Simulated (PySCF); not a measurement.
# CH3F3Si (SMILES C[Si](F)(F)F) at PBE0/6-31G(d) (spherical functions)

Aim: the energy change on altering one bond length of CH3F3Si at PBE0/6-31G* (spherical functions), from 2 runs. The job is set up through a Python script.

The results are computed with PySCF 2.14.0.

1 further run of the same task is left out (set aside as unsound or not needed).

**1. The molecule**

CH3F3Si: 8 atoms, total charge 0, spin state singlet. SMILES: `C[Si](F)(F)F`. The coordinates come from a PBE0-D4/def2-TZVP relaxation.

Bond lengths: C1–Si2 1.828 Å, Si2–F3 1.579 Å, Si2–F4 1.579 Å, Si2–F5 1.579 Å, C1–H6 1.092 Å, C1–H7 1.092 Å, C1–H8 1.092 Å. Some angles: C1–Si2–F3 111.8°, C1–Si2–F4 111.8°, C1–Si2–F5 111.8°, F3–Si2–F4 107.1°, F3–Si2–F5 107.1°, F4–Si2–F5 107.1°, Si2–C1–H6 110.5°, Si2–C1–H7 110.5°, Si2–C1–H8 110.5°, H6–C1–H7 108.4°.

**2. The energy at PBE0/6-31G(d) (spherical functions)**

input.py reads:

```python
from pyscf import gto, dft

mol = gto.M(
    atom='''
C     -0.805300    -0.182700     0.524000
Si     0.702800     0.141500    -0.456400
F      1.973400    -0.547200     0.179200
F      0.569400    -0.403000    -1.932400
F      1.014000     1.686000    -0.557800
H     -1.002200    -1.255200     0.579500
H     -0.690300     0.199900     1.540100
H     -1.669800     0.303700     0.067900
''',
    max_memory=1860,
    verbose=3,
    charge=0,
    basis='6-31g*',
)

calc0 = dft.RKS(mol)
calc0.xc = 'pbe0'
calc0.conv_tol = 1e-10
calc0.grids.level = 5
calc0.kernel()
if not calc0.converged:
    calc0 = calc0.newton().run(calc0.mo_coeff, calc0.mo_occ)

e_final = calc0.e_tot
print('E(%s) = %.9f' % ('PBE0', e_final))
```

The run is started by

```sh
$ OMP_NUM_THREADS=1 python input.py
```

Log:

```text
converged SCF energy = -628.661216205375
E(PBE0) = -628.661216205
```

Wall time 17 s (1 thread of Intel Xeon Platinum 8259CL at 2.50GHz (Skylake/Cascade Lake), shared host); peak memory 0.41 GiB.

**3. The distorted shape at the same level**

input.xyz reads:

```xyz
8
CH3F3Si
C     -1.821778     0.368259     0.015521
Si    -0.313678     0.692459    -0.964879
F      1.973400    -0.547200     0.179200
F     -0.447078     0.147959    -2.440879
F     -0.002478     2.236959    -1.066279
H     -2.018678    -0.704241     0.071021
H     -1.706778     0.750859     1.031621
H     -2.686278     0.854659    -0.440579
```

run.py reads:

```python
from pyscf import gto, dft

mol = gto.M(
    atom='input.xyz',
    basis='6-31g*',
    verbose=3,
    max_memory=1860,
    spin=0,
    charge=0,
)

mf = dft.RKS(mol, xc='pbe0')
mf.grids.level = 5
mf.conv_tol = 1e-10
mf.kernel()
if not mf.converged:
    mf = mf.newton().run(mf.mo_coeff, mf.mo_occ)

e_final = mf.e_tot
print('E(%s) = %.9f' % ('PBE0', e_final))
```

The run is started by

```sh
$ OMP_NUM_THREADS=1 python run.py
```

Log:

```text
converged SCF energy = -628.457159097777
E(PBE0) = -628.457159098
```

Wall time 23 s (1 thread of Intel Xeon Platinum 8259CL at 2.50GHz (Skylake/Cascade Lake), shared host); peak memory 0.41 GiB.

**4. What came out**

Level: PBE0/6-31G* (spherical functions).

```
                                                          quantity          value
                                         first shape: total energy  -628.66122 Eh
                                        first shape: dipole moment         2.34 D
                                          first shape: HOMO energy      -10.21 eV
                                          first shape: LUMO energy        1.73 eV
                                        first shape: HOMO–LUMO gap       11.95 eV
                                     distorted shape: total energy  -628.45716 Eh
                                    distorted shape: dipole moment         6.18 D
                                      distorted shape: HOMO energy       -7.49 eV
                                      distorted shape: LUMO energy       -3.53 eV
                                    distorted shape: HOMO–LUMO gap        3.96 eV
energy change with the Si2–F3 bond stretched from 1.579 to 2.842 Å       5.553 eV
```

One bond (distorted shape) is far stretched, which a spin-restricted single reference describes badly; a broken-symmetry solution may lie lower. With the Si2–F3 bond stretched from 1.579 to 2.842 Å the energy rises by 5.55 eV (128 kcal/mol). The first shape isn't relaxed at this level, so the change isn't measured from a minimum. A restricted reference can't describe the breaking bond well at this length. Mulliken charges (distorted shape) run from -0.81 on C1 to +1.19 on Si2.
